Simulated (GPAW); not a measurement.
Runs of GPAW 26.7.0 on MoI. The structure is tetragonal, space group P4/mmm (No. 123). The conventional cell has a = 3.623 Å, b = 3.623 Å, c = 5.042 Å, α = 90.00°, β = 90.00°, γ = 90.00°. Mo (site symmetry 4/mmm) has 4 I at 2.56 Å as nearest neighbours. I (site symmetry 4/mmm) has 4 Mo at 2.56 Å as nearest neighbours. The cell was built by a generator and needn't be a form met in nature.

```tsv
task	level	potentials or basis	cell	k mesh	optimizer	fmax	max steps	convergence	band path	gap on the mesh (eV)	pressure (GPa)	relaxed volume (Å³/atom)
relaxation of cell and atoms	PBE+D4	GPAW PAW data sets (gpaw-data 1.2.1), pw	relaxed	7 × 7 × 5	BFGS	0.02 eV/Å	60	density=1e-05 forces=0.0001	-	none	0.1	(a)
relaxation of cell and atoms	LDA	the program's PAW data sets (release 1.2.1) made for this functional, pw	relaxed	7 × 7 × 5	BFGS	0.02 eV/Å	60	density=1e-05 forces=0.0001	-	none	0.0	(b)
relaxation of cell and atoms	PBE+D3(BJ)	GPAW PAW data sets (gpaw-data 1.2.1), pw	relaxed	7 × 7 × 5	BFGS	0.02 eV/Å	60	density=1e-05 forces=0.0001	-	none	0.0	22.97
relaxation of cell and atoms	LDA	the program's PAW data sets (release 1.2.1) made for this functional, pw	relaxed	5 × 5 × 4	BFGS	0.02 eV/Å	60	density=1e-05 forces=0.0001	-	none	0.0	22.70
band structure	LDA	the program's PAW data sets (release 1.2.1) made for this functional, pw	as given	5 × 5 × 4	-	-	-	-	GXMGZRAZ,XR,MA	-	6.6	-
relaxation of cell and atoms	PBE	GPAW PAW data sets (gpaw-data 1.2.1), pw	relaxed	7 × 7 × 5	BFGS	0.02 eV/Å	60	density=1e-05 forces=0.0001	-	none	0.0	24.19
```

Alike in all rows: no spin polarisation; cutoff (eV) 600; smearing fermi-dirac 0.05 eV.

Problem. Estimate the missing entries.

Solution. (a) 23.20; (b) 22.49.

Caveats: an odd number of electrons without spin polarisation forces a metal; a magnetic or distorted state may lie lower; the real-space grid changes only in steps as the cell moves (some runs); the volume moved by over 15 % at a fixed basis, so the end points are rough (some runs); this functional lacks dispersion, which binds the layers, so the pressure and a relaxed spacing across them are unreliable (some runs).

A k mesh can miss the band edges, and the runs leave out spin-orbit coupling on I, Mo.

A gap of «none» marks a metal or a gap under the smearing width.

Not every run made on this cell is shown here.

Wall times with 2 atoms in the input: LDA band structure, 63 s; PBE cell relaxation, 2.5 min; PBE+D3(BJ) cell relaxation, 3.6 min; LDA cell relaxation (2 runs), 3.2 to 4.9 min each; PBE+D4 cell relaxation, 4.3 min. They ran on one thread of Intel Xeon 6975P-C (Granite Rapids) or Intel Xeon Platinum 8375C (Ice Lake). This isn't a like-for-like benchmark. The hosts were shared with other jobs.
